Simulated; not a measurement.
This script for the program's Python interface starts 8 runs on BrH3O2Si, SMILES O[SiH](O)Br. What input does the engine get in each?

Script `run_scan.py`:
```python
"""Potential curve of BrH3O2Si along one bond."""

from dataclasses import dataclass

import dft as az
import numpy as np


@dataclass
class Settings:
    basis: str = "def2-SVP"
    xc: str = "cam_b3lyp"


cfg = Settings()

geometry_ang = [
    ("O", (0.044, 1.5637, -0.2071)),
    ("Si", (0.0569, 0.0687, 0.3736)),
    ("O", (0.6168, -0.9179, -0.8218)),
    ("Br", (-1.9102, -0.5867, 0.83)),
    ("H", (-0.2631, 1.6589, -1.1679)),
    ("H", (0.9229, 0.0111, 1.5686)),
    ("H", (0.5939, -1.8658, -0.6212)),
]
molecule = az.Crystal.molecule()
for symbol, xyz in geometry_ang:
    molecule = molecule.atom(symbol, xyz)

symbols = [site.symbol for site in molecule.cartesian_sites]
start = np.array([site.position_ang for site in molecule.cartesian_sites])
axis = (start[2] - start[1]) / np.linalg.norm(start[2] - start[1])
moving = [2, 6]
lengths, energies = [1.45, 1.516, 1.582, 1.648, 1.714, 1.78, 1.846, 1.945], []
for length in lengths:
    xyz = start.copy()
    xyz[moving] += (length - np.linalg.norm(start[2] - start[1])) * axis
    point = az.Crystal.molecule()
    for symbol, xyz in zip(symbols, xyz):
        point = point.atom(symbol, xyz.tolist())
    setup = point.calculation().basis(gaussian=cfg.basis).functional(cfg.xc)
    data = setup.run(threads=1).report
    energies.append(data["free_energy_ev"])
    print(f"r = {length:6.3f} A  E = {energies[-1]:.5f} eV  <S^2> = {abs(data['mean_field']['state']['spin_squared']):.3f}")

# quartic fit about the minimum
fit = np.polynomial.Polynomial.fit(lengths, np.array(energies) - min(energies), 4).convert()
roots = [r.real for r in fit.deriv().roots() if abs(r.imag) < 1e-9 and fit.deriv(2)(r.real) > 0]
r_e = min(roots, key=lambda r: abs(r - lengths[int(np.argmin(energies))]))
print(f"minimum of the fit at {r_e:.4f} A, force constant {fit.deriv(2)(r_e):.2f} eV/A^2")
```

Run 1:
```yaml
crystal:
  periodic: [false, false, false]
  atoms:
    - { symbol: O, position_ang: [0.044, 1.5637, -0.2071] }
    - { symbol: Si, position_ang: [0.0569, 0.0687, 0.3736] }
    - { symbol: O, position_ang: [0.5495354738792624, -0.7993731532939458, -0.6781886148870695] }
    - { symbol: Br, position_ang: [-1.9102, -0.5867, 0.83] }
    - { symbol: H, position_ang: [-0.2631, 1.6589, -1.1679] }
    - { symbol: H, position_ang: [0.9229, 0.0111, 1.5686] }
    - { symbol: H, position_ang: [0.5266354738792624, -1.7472731532939456, -0.4775886148870695] }
basis:
  gaussian:
    orbitals: def2-SVP
hamiltonian:
  xc: cam_b3lyp
```

Run 2, against run 1:
```diff
-    - { symbol: O, position_ang: [0.5495354738792624, -0.7993731532939458, -0.6781886148870695] }
+    - { symbol: O, position_ang: [0.5719588816558357, -0.8388854485473254, -0.7260631311508947] }
-    - { symbol: H, position_ang: [0.5266354738792624, -1.7472731532939456, -0.4775886148870695] }
+    - { symbol: H, position_ang: [0.5490588816558357, -1.7867854485473254, -0.5254631311508947] }
```

Run 3, against run 1:
```diff
-    - { symbol: O, position_ang: [0.5495354738792624, -0.7993731532939458, -0.6781886148870695] }
+    - { symbol: O, position_ang: [0.594382289432409, -0.8783977438007051, -0.77393764741472] }
-    - { symbol: H, position_ang: [0.5266354738792624, -1.7472731532939456, -0.4775886148870695] }
+    - { symbol: H, position_ang: [0.571482289432409, -1.8262977438007049, -0.57333764741472] }
```

Run 4, against run 1:
```diff
-    - { symbol: O, position_ang: [0.5495354738792624, -0.7993731532939458, -0.6781886148870695] }
+    - { symbol: O, position_ang: [0.6168056972089823, -0.9179100390540846, -0.8218121636785451] }
-    - { symbol: H, position_ang: [0.5266354738792624, -1.7472731532939456, -0.4775886148870695] }
+    - { symbol: H, position_ang: [0.5939056972089822, -1.8658100390540844, -0.6212121636785451] }
```

Run 5, against run 1:
```diff
-    - { symbol: O, position_ang: [0.5495354738792624, -0.7993731532939458, -0.6781886148870695] }
+    - { symbol: O, position_ang: [0.6392291049855556, -0.9574223343074643, -0.8696866799423704] }
-    - { symbol: H, position_ang: [0.5266354738792624, -1.7472731532939456, -0.4775886148870695] }
+    - { symbol: H, position_ang: [0.6163291049855556, -1.9053223343074641, -0.6690866799423704] }
```

Run 6, against run 1:
```diff
-    - { symbol: O, position_ang: [0.5495354738792624, -0.7993731532939458, -0.6781886148870695] }
+    - { symbol: O, position_ang: [0.661652512762129, -0.9969346295608439, -0.9175611962061957] }
-    - { symbol: H, position_ang: [0.5266354738792624, -1.7472731532939456, -0.4775886148870695] }
+    - { symbol: H, position_ang: [0.638752512762129, -1.9448346295608436, -0.7169611962061957] }
```

Run 7, against run 1:
```diff
-    - { symbol: O, position_ang: [0.5495354738792624, -0.7993731532939458, -0.6781886148870695] }
+    - { symbol: O, position_ang: [0.6840759205387024, -1.0364469248142234, -0.965435712470021] }
-    - { symbol: H, position_ang: [0.5266354738792624, -1.7472731532939456, -0.4775886148870695] }
+    - { symbol: H, position_ang: [0.6611759205387023, -1.9843469248142234, -0.7648357124700209] }
```

Run 8, against run 1:
```diff
-    - { symbol: O, position_ang: [0.5495354738792624, -0.7993731532939458, -0.6781886148870695] }
+    - { symbol: O, position_ang: [0.7177110322035624, -1.095715367694293, -1.0372474868657588] }
-    - { symbol: H, position_ang: [0.5266354738792624, -1.7472731532939456, -0.4775886148870695] }
+    - { symbol: H, position_ang: [0.6948110322035623, -2.0436153676942928, -0.8366474868657587] }
```

Output of `python run_scan.py`:
```text
r =  1.450 A  E = -82057.33827 eV  <S^2> = 0.000
r =  1.516 A  E = -82057.94592 eV  <S^2> = 0.000
r =  1.582 A  E = -82058.26195 eV  <S^2> = 0.000
r =  1.648 A  E = -82058.36778 eV  <S^2> = 0.000
r =  1.714 A  E = -82058.32317 eV  <S^2> = 0.000
r =  1.780 A  E = -82058.17217 eV  <S^2> = 0.000
r =  1.846 A  E = -82057.94738 eV  <S^2> = 0.000
r =  1.945 A  E = -82057.52318 eV  <S^2> = 0.000
minimum of the fit at 1.6573 A, force constant 32.98 eV/A^2
```

Caveats:
- Total energies depend on the basis set; only differences at equal settings carry meaning.
- The rest of the molecule is held rigid at a force-field or estimated start geometry, and the basis set is modest; single-reference methods fail as a bond breaks.
- The orbitals are restricted, so S² is zero by construction.
- It ran for 27 s on 1 thread of Arm Neoverse V1, with other jobs on the host, peak memory 0.28 GiB.

(Lines on the test bed's own set-up are left out of the output.)
